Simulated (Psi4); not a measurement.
**CAM-B3LYP/def2-SVP run of C4F6 (hexafluoro-1,3-butadiene)**

Aim: the vertical ionisation energy of C4F6 (hexafluoro-1,3-butadiene) at CAM-B3LYP/def2-SVP, from 2 runs. 

The results are computed with Psi4 1.11.

### Step 1. Starting point

C4F6: 10 atoms, total charge 0, spin state singlet. As SMILES, `FC(F)=C(F)C(F)=C(F)F`. Geometry: relaxed at PBE0-D4/def2-TZVP. This is one conformer, not always the lowest.

Bond lengths: F1–C2 1.305 Å, C2–F3 1.305 Å, C2–C4 1.331 Å, C4–F5 1.337 Å, C4–C6 1.449 Å, C6–F7 1.337 Å, C6–C8 1.331 Å, C8–F9 1.305 Å, C8–F10 1.305 Å. Some angles: F1–C2–F3 112.3°, F1–C2–C4 123.7°, F3–C2–C4 124.0°, C2–C4–F5 118.1°, C2–C4–C6 125.1°, F5–C4–C6 116.8°, C4–C6–F7 116.8°, C4–C6–C8 125.1°, F7–C6–C8 118.1°, C6–C8–F9 124.0°.

### Step 2. Energy and gradient at CAM-B3LYP/def2-SVP

Contents of c4f6.py:

```python
import psi4

psi4.set_memory('2200 MB')
psi4.set_num_threads(1)
psi4.core.set_output_file('c4f6.out', False)

m = psi4.geometry("""
F
C 1 1.304684
F 2 1.305356 1 112.32866
C 2 1.330511 1 123.67031 3 179.26539
F 4 1.337332 2 118.08758 1 3.42678
C 4 1.448645 2 125.05458 1 -174.60949
F 6 1.337337 4 116.83114 2 32.77256
C 6 1.330504 7 118.08561 4 -178.19974
F 8 1.305364 6 123.99728 7 -177.39507
F 8 1.304674 9 112.32817 6 179.25987
symmetry c1
no_reorient
no_com
""")

psi4.set_options({
    'puream': True,
    'e_convergence': 1e-09,
    'd_convergence': 1e-08,
    'scf_type': 'pk',
    'dft_radial_points': 99,
    'dft_spherical_points': 590,
})

energy_value, wavefunction = psi4.gradient('cam-b3lyp/def2-SVP', return_wfn=True)
psi4.oeprop(wavefunction, 'QUADRUPOLE', 'MULLIKEN_CHARGES', 'DIPOLE', title='CAM-B3LYP')
print('gradient / Eh bohr^-1')
print(energy_value.np.round(6))
print(f'energy = {wavefunction.energy():.10f} Eh')
```

On the command line:

```
$ python c4f6.py
```

c4f6.out:

```text
[...]
  Running in c1 symmetry.
[...]
  Nuclear repulsion =  564.449344979433818
[...]
  Multiplicity = 1
[...]
  Nalpha       = 39
  Nbeta        = 39
[...]
    Number of basis functions: 140
[...]
   @RKS iter   1:  -750.48834474667763   -1.06662e-01   3.82471e-03 DIIS/ADIIS
[...]
   @RKS iter  11:  -750.59911947622322   -5.44560e-11   8.10801e-09 DIIS
[...]
    Orbital Energies [Eh]
    ---------------------
    Doubly Occupied:
       1A    -24.829532     2A    -24.829479     3A    -24.827306
       4A    -24.827304     5A    -24.799036     6A    -24.799031
       7A    -10.456793     8A    -10.456757     9A    -10.381051
      10A    -10.380849    11A     -1.388591    12A     -1.387637
      13A     -1.327184    14A     -1.324514    15A     -1.318291
      16A     -1.310706    17A     -0.922585    18A     -0.869253
      19A     -0.760416    20A     -0.729008    21A     -0.699722
      22A     -0.689036    23A     -0.670024    24A     -0.658301
      25A     -0.638921    26A     -0.632116    27A     -0.617227
      28A     -0.567838    29A     -0.555463    30A     -0.553799
      31A     -0.550907    32A     -0.545938    33A     -0.545013
      34A     -0.528668    35A     -0.522891    36A     -0.520366
[...]
  @RKS Final Energy:  -750.59911947622322
   => Energetics <=
    Nuclear Repulsion Energy =            564.4493449794338176
    One-Electron Energy =               -2161.9381299527772171
    Two-Electron Energy =                 909.4642987923692772
    DFT Exchange-Correlation Energy =     -62.5746332952490505
    Empirical Dispersion Energy =           0.0000000000000000
    VV10 Nonlocal Energy =                  0.0000000000000000
    Total Energy =                       -750.5991194762232226
[...]
  -Total Gradient:
     Atom            X                  Y                   Z
    ------   -----------------  -----------------  -----------------
       1        0.000028765566    -0.000550652463     0.000117659612
       2        0.000101918107     0.004402548742     0.002892877351
       3       -0.000163553452     0.000290830281    -0.001192539587
       4        0.000595786087    -0.004578466016     0.005148120932
       5        0.000182894016    -0.000190656713    -0.000664115079
       6       -0.002956513551     0.003833213620    -0.004946600317
       7        0.000140069460     0.000293926422     0.000640204257
       8        0.002178523859    -0.003690633057    -0.003081442942
       9        0.000217929450    -0.000266487041     0.001187334659
      10       -0.000313307550     0.000460363510    -0.000102575872
[...]
 Multipole Moments:
 ------------------------------------------------------------------------------------
     Multipole            Electronic (a.u.)      Nuclear  (a.u.)        Total (a.u.)
 ------------------------------------------------------------------------------------
 L = 1.  Multiply by 2.5417464519 to convert [e a0] to [Debye]
 Dipole X            :         -0.1427080            0.0474612           -0.0952468
 Dipole Y            :         -0.0456228            0.0151731           -0.0304496
 Dipole Z            :          0.0122227           -0.0040757            0.0081471
 Magnitude           :                                                    0.1003270
 L = 2.  Multiply by 1.3450342976 to convert [e a0^2] to [Debye ang]
 Quadrupole XX       :       -108.8813821           71.7869936          -37.0943886
 Quadrupole XY       :        117.3088877         -116.3791472            0.9297405
[...]
  Mulliken Charges: (a.u.)
   Center  Symbol    Alpha    Beta     Spin     Total
       1     F     4.55992  4.55992  0.00000 -0.11985
       2     C     2.83834  2.83834  0.00000  0.32333
       3     F     4.55912  4.55912  0.00000 -0.11824
       4     C     2.95413  2.95413  0.00000  0.09174
       5     F     4.58849  4.58849  0.00000 -0.17698
       6     C     2.95413  2.95413  0.00000  0.09174
       7     F     4.58849  4.58849  0.00000 -0.17699
       8     C     2.83834  2.83834  0.00000  0.32332
       9     F     4.55912  4.55912  0.00000 -0.11824
      10     F     4.55992  4.55992  0.00000 -0.11984
[...]
```

Standard output:

```text
gradient / Eh bohr^-1
[[ 2.900e-05 -5.510e-04  1.180e-04]
 [ 1.020e-04  4.403e-03  2.893e-03]
 [-1.640e-04  2.910e-04 -1.193e-03]
 [ 5.960e-04 -4.578e-03  5.148e-03]
 [ 1.830e-04 -1.910e-04 -6.640e-04]
 [-2.957e-03  3.833e-03 -4.947e-03]
 [ 1.400e-04  2.940e-04  6.400e-04]
 [ 2.179e-03 -3.691e-03 -3.081e-03]
 [ 2.180e-04 -2.660e-04  1.187e-03]
 [-3.130e-04  4.600e-04 -1.030e-04]]
energy = -750.5991194762 Eh
```

Run time: 46 s. Hardware: 1 thread of Intel Xeon 6975P-C (Granite Rapids), shared host; peak memory 1.5 GiB.

### Step 3. The doublet cation: a single-point energy at UCAM-B3LYP/def2-SVP

Contents of run.py:

```python
import psi4

psi4.set_memory(2200000000)
psi4.set_num_threads(1)
psi4.core.set_output_file('c4f6.out', False)

geom = psi4.geometry("""
1 2
F     -2.053810     1.662800     1.377130
C     -0.968210     0.957120     1.216850
F     -0.221410     0.945930     2.287420
C     -0.667650     0.310880     0.093330
F     -1.492030     0.446590    -0.950910
C      0.469880    -0.568880    -0.081660
F      0.861420    -1.269360     0.988150
C      1.122480    -0.755840    -1.225950
F      0.870130    -0.099570    -2.325770
F      2.079220    -1.629640    -1.378580
symmetry c1
""")

psi4.set_options({
    'basis': 'def2-SVP',
    'reference': 'uks',
    'puream': True,
    'e_convergence': 1e-09,
    'd_convergence': 1e-08,
    'scf_type': 'pk',
    'dft_radial_points': 99,
    'dft_spherical_points': 590,
    'maxiter': 100,
})

result, w = psi4.energy('CAM-B3LYP', molecule=geom, return_wfn=True)
psi4.oeprop(w, 'QUADRUPOLE', 'DIPOLE', 'MULLIKEN_CHARGES')
print('E =', round(result, 9))
```

On the command line:

```
$ python run.py
```

c4f6.out, shortened:

```text
[...]
  Running in c1 symmetry.
[...]
  Nuclear repulsion =  564.449320957718328
[...]
  Multiplicity = 2
[...]
  Nalpha       = 39
  Nbeta        = 38
[...]
    Number of basis functions: 140
[...]
   @UKS iter   1:  -750.16270775338046    2.18974e-01   3.58421e-03 ADIIS/DIIS
[...]
   @UKS iter  14:  -750.25536091472111   -5.00222e-12   4.84595e-09 DIIS
[...]
   @S^2 Observed:                7.661112202E-01
[...]
  @UKS Final Energy:  -750.25536091472111
   => Energetics <=
    Nuclear Repulsion Energy =            564.4493209577183279
    One-Electron Energy =               -2143.7252823403969160
    Two-Electron Energy =                 891.2811638864151291
    DFT Exchange-Correlation Energy =     -62.2605634184576218
    Empirical Dispersion Energy =           0.0000000000000000
    VV10 Nonlocal Energy =                  0.0000000000000000
    Total Energy =                       -750.2553609147211091
[...]
 Multipole Moments:
 ------------------------------------------------------------------------------------
     Multipole            Electronic (a.u.)      Nuclear  (a.u.)        Total (a.u.)
 ------------------------------------------------------------------------------------
 L = 1.  Multiply by 2.5417464519 to convert [e a0] to [Debye]
 Dipole X            :          0.1173831           -0.0304044            0.0869787
 Dipole Y            :          0.1531551           -0.0396456            0.1135096
 Dipole Z            :         -0.0069194            0.0017932           -0.0051262
 Magnitude           :                                                    0.1430944
 L = 2.  Multiply by 1.3450342976 to convert [e a0^2] to [Debye ang]
 Quadrupole XX       :       -488.6819151          457.1825013          -31.4994139
 Quadrupole XY       :        330.6661079         -332.9443403           -2.2782323
[...]
  Mulliken Charges: (a.u.)
   Center  Symbol    Alpha    Beta     Spin     Total
[...]
```

On the terminal:

```text
E = -750.255360915
```

Run time: 56 s. Hardware: 1 thread of Intel Xeon 6975P-C (Granite Rapids), shared host; peak memory 1.5 GiB.

### Step 4. Results

At CAM-B3LYP/def2-SVP:

| quantity | value |
| --- | --- |
| singlet C4F6: total energy | -750.59912 Eh |
| singlet C4F6: dipole moment | 0.26 D |
| singlet C4F6: HOMO energy | -8.29 eV |
| singlet C4F6: LUMO energy | 0.23 eV |
| singlet C4F6: HOMO–LUMO gap | 8.53 eV |
| singlet C4F6: largest force on an atom | 0.356 eV/Å |
| doublet cation: total energy | -750.25536 Eh |
| doublet cation: HOMO energy (highest over α and β) | -15.32 eV |
| doublet cation: LUMO energy (lowest over α and β) | -10.41 eV |
| doublet cation: ⟨S²⟩ | 0.766 |
| vertical ionisation energy (to the doublet cation) | 9.354 eV |

**Reading.** The vertical ionisation energy comes to 9.35 eV (216 kcal/mol). The largest force (singlet C4F6) is 0.36 eV/Å: the shape isn't a stationary point for this species at this level. The negative HOMO energy of the first species, 8.29 eV, lies 1.06 eV below that difference. Mulliken charges (singlet C4F6) run from -0.18 on F7 to +0.32 on C2; they depend strongly on the basis. Mulliken charges (doublet cation) run from -0.09 on F5 to +0.48 on C2; they depend strongly on the basis.
